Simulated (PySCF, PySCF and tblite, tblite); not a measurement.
# C₄H₄BrNSe₂: a path driven as rotation about a bond, and NMR exchange

Aim: the barrier and rate of rotation about a bond in C₄H₄BrNSe₂ (`C=C(Br)[Se][Se]CC#N`), and what it does to NMR lines.

Computed with tblite 0.8.0 (tight binding) and PySCF 2.14.0 (DFT, with response routines of our own); each step states its level. Atoms count from 0 throughout.

### 1 The molecule as given

12 atoms, charge 0, multiplicity 1; geometry from: force field or distance geometry start.

Bonds of the start (Å): C0–C1 1.32, C0–H8 1.09, C0–H9 1.09, C1–Br2 1.92, C1–Se3 1.92, C5–C6 1.47, C5–H10 1.11, C5–H11 1.11, C6–N7 1.16, Se3–Se4 2.37, Se4–C5 1.94.

### 2 GFN2-xTB relaxation, start minimum

The job: settings as JSON, then the geometry in Å.

```
{"job": {"xc": "GFN2-xTB", "basis": "xTB", "kind": "relax"}, "charge": 0, "multiplicity": 1}
C     -2.627600     0.317500    -0.070000
C     -1.521400     0.235100     0.638600
Br    -0.732800     1.794800     1.424400
Se    -0.702100    -1.474100     0.956100
Se     0.418500    -1.419200    -1.134900
C      2.056500    -0.704800    -0.373800
C      2.105400     0.749200    -0.564000
N      2.147600     1.897500    -0.707200
H     -3.102400     1.280200    -0.234800
H     -3.093100    -0.569200    -0.492800
H      2.924800    -1.161300    -0.895100
H      2.128000    -0.946300     0.711400
```

Launch:

```
$ OMP_NUM_THREADS=1 python ens_run.py task.json out
```

One launch serves the whole session.

The log of the run:

```text
step      E/eV     max force
  0    -650.09046    2.000
  1    -650.11187    4.653
  2    -650.20587    0.615
  3    -650.21853    0.540
  4    -650.23136    0.416
  5    -650.24286    0.310
  6    -650.24814    0.327
  7    -650.26268    0.251
  8    -650.26897    0.228
  9    -650.27380    0.181
 10    -650.27796    0.218
 11    -650.28383    0.226
 12    -650.28963    0.188
 13    -650.29369    0.190
 14    -650.29607    0.157
 15    -650.29858    0.146
 16    -650.30149    0.165
 17    -650.30387    0.133
 18    -650.30547    0.120
 19    -650.30686    0.120
 20    -650.30850    0.107
 21    -650.30993    0.101
 22    -650.31068    0.068
 23    -650.31099    0.060
 24    -650.31125    0.049
 25    -650.31160    0.057
 26    -650.31192    0.052
 27    -650.31214    0.035
 28    -650.31229    0.031
 29    -650.31246    0.035
 30    -650.31263    0.038
 31    -650.31281    0.052
 32    -650.31299    0.054
 33    -650.31320    0.042
 34    -650.31343    0.044
 35    -650.31363    0.040
 36    -650.31379    0.033
 37    -650.31393    0.027
 38    -650.31406    0.029
 39    -650.31415    0.022
 40    -650.31419    0.015
 41    -650.31421    0.017
 42    -650.31425    0.021
 43    -650.31431    0.026
 44    -650.31439    0.026
 45    -650.31448    0.026
 46    -650.31456    0.025
 47    -650.31466    0.032
 48    -650.31481    0.051
 49    -650.31506    0.061
 50    -650.31539    0.068
 51    -650.31577    0.060
 52    -650.31626    0.067
 53    -650.31704    0.082
 54    -650.31841    0.136
 55    -650.32044    0.225
 56    -650.32305    0.224
 57    -650.32508    0.223
 58    -650.32625    0.298
 59    -650.32987    0.148
 60    -650.33225    0.286
 61    -650.33592    0.369
 62    -650.34082    0.222
 63    -650.34855    0.367
 64    -650.35996    0.634
 65    -650.36394    0.730
 66    -650.36793    0.272
 67    -650.35951    0.772
 68    -650.37006    0.401
 69    -650.37005    0.346
 70    -650.37416    0.087
 71    -650.37543    0.158
 72    -650.37732    0.268
 73    -650.37919    0.129
 74    -650.38036    0.068
 75    -650.38093    0.072
 76    -650.38170    0.066
 77    -650.38226    0.059
 78    -650.38277    0.050
 79    -650.38322    0.089
 80    -650.38384    0.083
 81    -650.38458    0.082
 82    -650.38518    0.078
 83    -650.38560    0.067
 84    -650.38594    0.060
 85    -650.38635    0.056
 86    -650.38691    0.087
 87    -650.38748    0.071
 88    -650.38812    0.073
 89    -650.38883    0.078
 90    -650.38982    0.077
 91    -650.39093    0.090
 92    -650.39215    0.099
 93    -650.39323    0.094
 94    -650.39432    0.179
 95    -650.39588    0.155
 96    -650.39842    0.161
 97    -650.40095    0.144
 98    -650.40382    0.297
 99    -650.40729    0.220
100    -650.41014    0.140
101    -650.41244    0.138
102    -650.41327    0.090
103    -650.41392    0.075
104    -650.41446    0.068
105    -650.41532    0.072
106    -650.41591    0.071
107    -650.41645    0.046
108    -650.41664    0.056
109    -650.41682    0.041
110    -650.41690    0.027
111    -650.41700    0.025
112    -650.41707    0.028
113    -650.41714    0.032
114    -650.41719    0.028
115    -650.41723    0.022
116    -650.41726    0.018
117    -650.41730    0.023
118    -650.41733    0.021
119    -650.41735    0.014
120    -650.41737    0.012
121    -650.41739    0.009
122    -650.41740    0.011
123    -650.41742    0.010
124    -650.41743    0.009
125    -650.41744    0.008
126    -650.41744    0.007
127    -650.41745    0.004
128    -650.41745    0.005
129    -650.41745    0.006
130    -650.41745    0.005
131    -650.41745    0.003
132    -650.41745    0.002
```

Gain 0.327 eV; displacement 1.04 Å root mean square.

### 3 Relaxed scan, rotation

The job: settings as JSON, then the geometry in Å.

```
{"job": {"xc": "GFN2-xTB", "basis": "xTB", "coordinate": [["t", [1, 3, 4, 5], 1.0]], "kind": "drive"}, "charge": 0, "multiplicity": 1}
C     -1.939592     0.651995    -0.259007
C     -1.651025     0.302103     0.978220
Br    -2.452495     1.124458     2.489703
Se    -0.427786    -1.062502     1.586021
Se     0.394438    -1.938286    -0.349207
C      2.036531    -0.794850    -0.611651
C      1.649107     0.563411    -0.819691
N      1.292621     1.640203    -0.967615
H     -2.643595     1.435494    -0.479292
H     -1.466190     0.167668    -1.098367
H      2.546463    -1.197679    -1.488018
H      2.662723    -0.892700     0.277000
```

The log of the run:

```text
point  coordinate     E/eV
  0    106.500     -650.39544
  1    121.300     -650.34319
  2    136.400     -650.28582
  3    151.600     -650.24598
  4    166.800     -650.23331
  5    181.800     -650.23067
  6    196.900     -650.23661
  7    212.000     -650.24915
  8    227.100     -650.27197
  9    242.200     -650.32331
 10    257.000     -650.35226
 11    271.800     -650.36213
```

The highest point is number 5, 3.8 kcal/mol above the first.

### 4 Nudged elastic band, leg 1

Changed since step 3:

```diff
@@ -1,2 +1,2 @@
-{"job": {"xc": "GFN2-xTB", "basis": "xTB", "coordinate": [["t", [1, 3, 4, 5], 1.0]], "kind": "drive"}, "charge": 0, "multiplicity": 1}
+{"job": {"xc": "GFN2-xTB", "basis": "xTB", "kind": "neb"}, "charge": 0, "multiplicity": 1}
 C     -1.939592     0.651995    -0.259007
```

The log of the run:

```text
image   E - E0 / eV
  0       0.0000
  1       0.0732
  2       0.1667
  3       0.1855
  4       0.1414
  5       0.0764
  6       0.0492
```

The highest point is number 3, 4.3 kcal/mol above the first.

### 5 Saddle search, leg 1

The job: settings as JSON, then the geometry in Å.

```
{"job": {"xc": "GFN2-xTB", "basis": "xTB", "kind": "saddle"}, "charge": 0, "multiplicity": 1}
C     -2.782031     0.261672     0.016002
C     -1.991273     0.497825     1.049007
Br    -2.676725     1.049629     2.734245
Se    -0.093208     0.387858     1.131421
Se     0.292668    -0.605455    -0.950661
C      2.239128    -0.872986    -0.653816
C      2.895750     0.399380    -0.648522
N      3.373574     1.437653    -0.643647
H     -3.850878     0.369105     0.084792
H     -2.373892    -0.037619    -0.938434
H      2.592728    -1.494971    -1.478903
H      2.374160    -1.392092     0.298517
```

The log of the run:

```text
step      E/eV     max force
  0    -650.23195   0.0276
  1    -650.23379   0.0583
  2    -650.23303   0.0277
  3    -650.23372   0.0144
  4    -650.23442   0.0677
  5    -650.23397   0.0192
  6    -650.23426   0.0075
  7    -650.23462   0.0280
  8    -650.23441   0.0070
  9    -650.23462   0.0107
 10    -650.23483   0.0135
 11    -650.23503   0.0090
 12    -650.23531   0.0181
 13    -650.23565   0.0233
 14    -650.23594   0.0233
 15    -650.23616   0.0210
 16    -650.23637   0.0206
 17    -650.23643   0.0348
 18    -650.23645   0.0014
lowest wavenumbers (cm-1): -18.8 26.0 41.6 74.7 108.1 133.8
```

Point group C1; 1 imaginary mode, 19i cm⁻¹, carried by Se3, N7, C0, C6. Steps downhill from it reached both ends.

### 6 Shieldings, start: PBE0/pcSseg-1 in dichloromethane

The job: settings as JSON, then the geometry in Å.

```
{"job": {"kind": "nmr", "xc": "PBE0", "basis": "pcSseg-1", "solvent": "dichloromethane", "pop": false}, "charge": 0, "multiplicity": 1}
C     -1.939592     0.651995    -0.259007
C     -1.651025     0.302103     0.978220
Br    -2.452495     1.124458     2.489703
Se    -0.427786    -1.062502     1.586021
Se     0.394438    -1.938286    -0.349207
C      2.036531    -0.794850    -0.611651
C      1.649107     0.563411    -0.819691
N      1.292621     1.640203    -0.967615
H     -2.643595     1.435494    -0.479292
H     -1.466190     0.167668    -1.098367
H      2.546463    -1.197679    -1.488018
H      2.662723    -0.892700     0.277000
```

The log of the run:

```text
coarse grid: 57728 points
cycle   1  E = -7584.8044904619  dE = -2.140e+00  |g| = 1.262e+00  |ddm| = 3.962e+00
cycle   2  E = -7584.6752098943  dE =  1.293e-01  |g| = 1.145e+00  |ddm| = 1.247e+00
cycle   3  E = -7584.8226956975  dE = -1.475e-01  |g| = 5.786e-01  |ddm| = 1.120e+00
cycle   4  E = -7584.8931557861  dE = -7.046e-02  |g| = 1.183e-01  |ddm| = 3.930e-01
cycle   5  E = -7584.8950142226  dE = -1.858e-03  |g| = 3.613e-02  |ddm| = 1.086e-01
cycle   6  E = -7584.8953223622  dE = -3.081e-04  |g| = 1.024e-02  |ddm| = 3.348e-02
cycle   7  E = -7584.8953424497  dE = -2.009e-05  |g| = 3.501e-03  |ddm| = 1.167e-02
cycle   8  E = -7584.8953457567  dE = -3.307e-06  |g| = 6.028e-04  |ddm| = 3.793e-03
final grid: 116536 points
cycle   9  E = -7584.8952926136  dE =  2.712e-08  |g| = 8.236e-04  |ddm| = 1.934e-03
cycle  10  E = -7584.8952922758  dE =  3.378e-07  |g| = 1.490e-03  |ddm| = 1.617e-03
cycle  11  E = -7584.8952927534  dE = -4.776e-07  |g| = 2.171e-04  |ddm| = 1.052e-03
cycle  12  E = -7584.8952927635  dE = -1.008e-08  |g| = 2.806e-05  |ddm| = 1.745e-04
cycle  13  E = -7584.8952927636  dE = -1.455e-10  |g| = 4.971e-06  |ddm| = 2.866e-05
converged SCF energy = -7584.8952927636

GIAO shielding tensors (ppm)
atom      isotropic    diamagn.    paramagn.     s11        s22        s33       span
  0 C       58.537     252.905    -194.368    -61.444     76.411    160.645    222.089
  1 C       38.567     255.586    -217.019    -49.457     78.870     86.288    135.745
  2 Br    1947.481    3120.921   -1173.439   1395.258   1607.843   2839.343   1444.084
  3 Se    1295.950    2995.648   -1699.697   1026.822   1117.433   1743.596    716.775
  4 Se    1273.161    2998.002   -1724.841    995.673   1175.306   1648.503    652.830
  5 C      161.823     250.391     -88.568    137.115    165.409    182.946     45.831
  6 C       58.964     261.838    -202.874    -64.954    -47.739    289.585    354.539
  7 N      -24.168     341.448    -365.616   -187.989   -170.417    285.902    473.890
  8 H       25.122      28.582      -3.461     21.204     22.748     31.413     10.209
  9 H       24.318      31.814      -7.496     20.801     22.770     29.382      8.581
 10 H       28.433      26.324       2.109     22.209     25.208     37.883     15.674
 11 H       27.903      27.402       0.501     22.767     26.157     34.785     12.018
```

It took 55 s on 1 thread of Arm Neoverse V1, shared host; peak memory 1.1 GiB.

In short: HOMO -6.91 eV, LUMO -1.49 eV; dipole 4.34 D.

### 7 Shieldings, saddle of leg 1: PBE0/pcSseg-1 in dichloromethane

The job: settings as JSON, then the geometry in Å.

```
{"job": {"kind": "nmr", "xc": "PBE0", "basis": "pcSseg-1", "solvent": "dichloromethane", "pop": false}, "charge": 0, "multiplicity": 1}
C     -2.776344     0.240089     0.024666
C     -1.971436     0.527222     1.033580
Br    -2.608962     1.352113     2.624365
Se    -0.100938     0.219110     1.192401
Se     0.281271    -0.772202    -0.891662
C      2.259175    -0.877781    -0.711542
C      2.812331     0.432996    -0.556815
N      3.220428     1.492153    -0.421292
H     -3.827714     0.468728     0.059188
H     -2.400701    -0.231446    -0.871793
H      2.616149    -1.345477    -1.632021
H      2.496741    -1.505505     0.150925
```

The log of the run:

```text
coarse grid: 57728 points
cycle   1  E = -7584.7929305474  dE = -2.136e+00  |g| = 1.259e+00  |ddm| = 3.920e+00
cycle   2  E = -7584.6611122736  dE =  1.318e-01  |g| = 1.147e+00  |ddm| = 1.236e+00
cycle   3  E = -7584.8111762148  dE = -1.501e-01  |g| = 5.785e-01  |ddm| = 1.119e+00
cycle   4  E = -7584.8816482379  dE = -7.047e-02  |g| = 1.161e-01  |ddm| = 3.891e-01
cycle   5  E = -7584.8833567341  dE = -1.708e-03  |g| = 3.902e-02  |ddm| = 1.060e-01
cycle   6  E = -7584.8837162970  dE = -3.596e-04  |g| = 9.750e-03  |ddm| = 3.413e-02
cycle   7  E = -7584.8837338757  dE = -1.758e-05  |g| = 3.223e-03  |ddm| = 1.087e-02
cycle   8  E = -7584.8837366758  dE = -2.800e-06  |g| = 6.214e-04  |ddm| = 3.464e-03
final grid: 116536 points
cycle   9  E = -7584.8837130294  dE =  8.229e-08  |g| = 9.062e-04  |ddm| = 1.586e-03
cycle  10  E = -7584.8837126086  dE =  4.207e-07  |g| = 1.635e-03  |ddm| = 1.932e-03
cycle  11  E = -7584.8837132084  dE = -5.998e-07  |g| = 2.333e-04  |ddm| = 1.225e-03
cycle  12  E = -7584.8837132198  dE = -1.136e-08  |g| = 3.192e-05  |ddm| = 1.843e-04
cycle  13  E = -7584.8837132199  dE = -1.783e-10  |g| = 3.766e-06  |ddm| = 2.785e-05
converged SCF energy = -7584.8837132199

GIAO shielding tensors (ppm)
atom      isotropic    diamagn.    paramagn.     s11        s22        s33       span
  0 C       58.387     252.342    -193.955    -49.041     79.374    144.829    193.870
  1 C       39.389     255.352    -215.963    -50.443     76.625     91.983    142.425
  2 Br    1870.931    3120.559   -1249.629   1297.718   1448.930   2866.145   1568.427
  3 Se    1382.781    2997.594   -1614.813    990.203   1169.491   1988.649    998.446
  4 Se    1380.343    2999.780   -1619.437   1123.330   1183.517   1834.181    710.851
  5 C      171.463     250.085     -78.622    156.915    174.493    182.981     26.066
  6 C       61.933     260.440    -198.507    -61.409    -46.939    294.145    355.554
  7 N      -23.864     340.724    -364.588   -182.285   -166.113    276.808    459.093
  8 H       25.383      27.713      -2.330     21.924     22.276     31.950     10.025
  9 H       26.043      31.891      -5.848     21.261     23.928     32.940     11.679
 10 H       28.245      25.883       2.362     21.452     25.355     37.928     16.476
 11 H       27.821      27.486       0.335     21.658     25.996     35.809     14.151
```

It took 54 s on 1 thread of Arm Neoverse V1, shared host; peak memory 1.1 GiB.

Key values: HOMO -6.31 eV, LUMO -1.93 eV; dipole 5.10 D.

### 8 Shieldings, end: PBE0/pcSseg-1 in dichloromethane

The job: settings as JSON, then the geometry in Å.

```
{"job": {"kind": "nmr", "xc": "PBE0", "basis": "pcSseg-1", "solvent": "dichloromethane", "pop": false}, "charge": 0, "multiplicity": 1}
C     -2.268942    -0.326153     0.238134
C     -1.737044     0.731245     0.821993
Br    -2.448327     1.475363     2.418978
Se    -0.190148     1.756206     0.277384
Se     0.435463     0.729232    -1.655422
C      1.700111    -0.675512    -0.947703
C      2.732890    -0.059090    -0.177381
N      3.532664     0.466079     0.448740
H     -3.139738    -0.819295     0.634156
H     -1.850284    -0.721587    -0.674664
H      2.111565    -1.174596    -1.826414
H      1.126837    -1.378142    -0.339216
```

The log of the run:

```text
coarse grid: 57728 points
cycle   1  E = -7584.8063544996  dE = -2.150e+00  |g| = 1.260e+00  |ddm| = 3.967e+00
cycle   2  E = -7584.6819638300  dE =  1.244e-01  |g| = 1.135e+00  |ddm| = 1.236e+00
cycle   3  E = -7584.8253066025  dE = -1.433e-01  |g| = 5.715e-01  |ddm| = 1.110e+00
cycle   4  E = -7584.8940053448  dE = -6.870e-02  |g| = 1.175e-01  |ddm| = 3.904e-01
cycle   5  E = -7584.8958228567  dE = -1.818e-03  |g| = 3.635e-02  |ddm| = 1.076e-01
cycle   6  E = -7584.8961349310  dE = -3.121e-04  |g| = 1.010e-02  |ddm| = 3.349e-02
cycle   7  E = -7584.8961545299  dE = -1.960e-05  |g| = 3.407e-03  |ddm| = 1.163e-02
cycle   8  E = -7584.8961576651  dE = -3.135e-06  |g| = 5.869e-04  |ddm| = 3.709e-03
final grid: 116536 points
cycle   9  E = -7584.8961518977  dE =  3.124e-08  |g| = 8.406e-04  |ddm| = 1.981e-03
cycle  10  E = -7584.8961515425  dE =  3.552e-07  |g| = 1.517e-03  |ddm| = 1.677e-03
cycle  11  E = -7584.8961520457  dE = -5.031e-07  |g| = 2.200e-04  |ddm| = 1.093e-03
cycle  12  E = -7584.8961520559  dE = -1.020e-08  |g| = 3.039e-05  |ddm| = 1.742e-04
cycle  13  E = -7584.8961520560  dE = -1.819e-10  |g| = 4.903e-06  |ddm| = 3.010e-05
converged SCF energy = -7584.8961520560

GIAO shielding tensors (ppm)
atom      isotropic    diamagn.    paramagn.     s11        s22        s33       span
  0 C       59.625     251.699    -192.074    -58.336     76.746    160.465    218.800
  1 C       35.249     255.186    -219.938    -55.345     74.374     86.718    142.063
  2 Br    1940.743    3120.680   -1179.938   1374.161   1601.409   2846.658   1472.497
  3 Se    1306.259    2995.971   -1689.712   1039.722   1067.608   1811.448    771.726
  4 Se    1257.569    2996.714   -1739.146    980.878   1177.984   1613.844    632.966
  5 C      164.152     247.952     -83.799    137.793    171.563    183.100     45.307
  6 C       59.997     259.854    -199.857    -62.115    -48.704    290.809    352.923
  7 N      -19.652     340.738    -360.390   -183.546   -168.355    292.946    476.492
  8 H       25.076      27.765      -2.689     21.432     22.398     31.398      9.966
  9 H       24.737      30.644      -5.907     20.684     22.876     30.652      9.968
 10 H       28.506      25.588       2.919     21.689     25.719     38.112     16.423
 11 H       27.862      28.957      -1.094     21.885     27.432     34.270     12.385
```

Run time: 53 s. Hardware: 1 thread of Arm Neoverse V1, shared host; peak memory 1.2 GiB.

This run: HOMO -7.00 eV, LUMO -1.50 eV; dipole 5.83 D.

### 9 The path in numbers

The job: settings as JSON, then the geometry in Å.

```
{"job": {"smiles": "C=C(Br)[Se][Se]CC#N", "charge": 0, "mult": 1, "motion": "rotation", "what": "dichalcogenide", "atoms": [3, 4], "drives": [{"terms": [["t", [1, 3, 4, 5], 1.0]], "by": 180, "n": 12}], "study": "path", "level": {"kind": "nmr", "xc": "PBE0", "basis": "pcSseg-1", "solvent": "dichloromethane"}, "fields": [80, 360, 700], "first": 1, "seed": 819, "kind": "path"}, "charge": 0, "multiplicity": 1}
C     -1.939592     0.651995    -0.259007
C     -1.651025     0.302103     0.978220
Br    -2.452495     1.124458     2.489703
Se    -0.427786    -1.062502     1.586021
Se     0.394438    -1.938286    -0.349207
C      2.036531    -0.794850    -0.611651
C      1.649107     0.563411    -0.819691
N      1.292621     1.640203    -0.967615
H     -2.643595     1.435494    -0.479292
H     -1.466190     0.167668    -1.098367
H      2.546463    -1.197679    -1.488018
H      2.662723    -0.892700     0.277000
```

The log of the run:

```text
stationary points (kcal/mol above the start)
  n  kind          group   xTB      DFT    lowest mode
  0  minimum      C1       0.00     0.00      15.7
  1  saddle       C1       4.17     7.91     -18.8
  2  minimum      C1       1.13    -0.09      17.6

GFN2-xTB energies: T/K, barrier G, reaction G (kcal/mol), k forward, k back (1/s)
 150.00     4.36     1.04   1.39e+06   4.62e+07
 200.00     4.50     1.03   5.03e+07   6.79e+08
 250.00     4.66     1.03   4.38e+08   3.47e+09
 298.15     4.83     1.02   1.79e+09      1e+10
 350.00     5.02     1.02   5.33e+09   2.29e+10
 400.00     5.22     1.01   1.17e+10   4.18e+10
 500.00     5.64     1.01   3.57e+10   9.82e+10

PBE0/pcSseg-1 + D3(BJ), IEF-PCM dichloromethane energies: T/K, barrier G, reaction G (kcal/mol), k forward, k back (1/s)
 150.00     8.10    -0.18       4.95        2.7
 200.00     8.24    -0.19   4.11e+03   2.55e+03
 250.00     8.40    -0.20   2.36e+05   1.58e+05
 298.15     8.57    -0.20   3.25e+06    2.3e+06
 350.00     8.76    -0.21   2.46e+07   1.82e+07
 400.00     8.96    -0.21   1.06e+08    8.1e+07
 500.00     9.38    -0.22   8.28e+08   6.64e+08
```

Barriers by level (kcal/mol; entropies in cal/(mol K)). Zero-point and thermal terms come from xTB in every row. ΔG‡ leaves symmetry out; the rate counts one path; effective ΔG‡, where given, is the barrier that would give that rate by Eyring's equation alone:

```
                                          level   ΔE‡  with zero-point   ΔH‡   ΔS‡  ΔG‡ (298 K)  ΔE of reaction  k at 298 K (1/s)  effective ΔG‡
                                       GFN2-xTB  4.17             4.10  3.56  -4.2         4.83            1.13           1.8e+09           4.83
PBE0/pcSseg-1 + D3(BJ), IEF-PCM dichloromethane  7.91             7.84  7.30  -4.2         8.57           -0.09           3.2e+06           8.57
```

Sites that the driver pairs across this motion, and where their lines would merge (no couplings; faster rotations or exchange between molecules can average them sooner):

```
nucleus      sites: shielding (ppm)  proton frequency (MHz)  spread (Hz)  coalescence (K)  lines at 298 K
   77Se  Se4: 1273; Se4 (end): 1258                     700         2091              200               –
   77Se  Se3: 1296; Se3 (end): 1306                     700         1382              196               –
    13C    C1: 38.6; C1 (end): 35.2                     700          584              188               –
    13C  C5: 161.8; C5 (end): 164.2                     700          410              185               –
    15N  N7: -24.2; N7 (end): -19.7                     700          321              183               –
     1H  H9: 24.32; H9 (end): 24.74                     700          294              182               –
    13C    C0: 58.5; C0 (end): 59.6                     700          192              179               –
    13C    C6: 59.0; C6 (end): 60.0                     700          182              178               –
```

Rows that set an atom against itself at the end compare its shielding in the two forms.

(Part 1 of 2 ends here.)
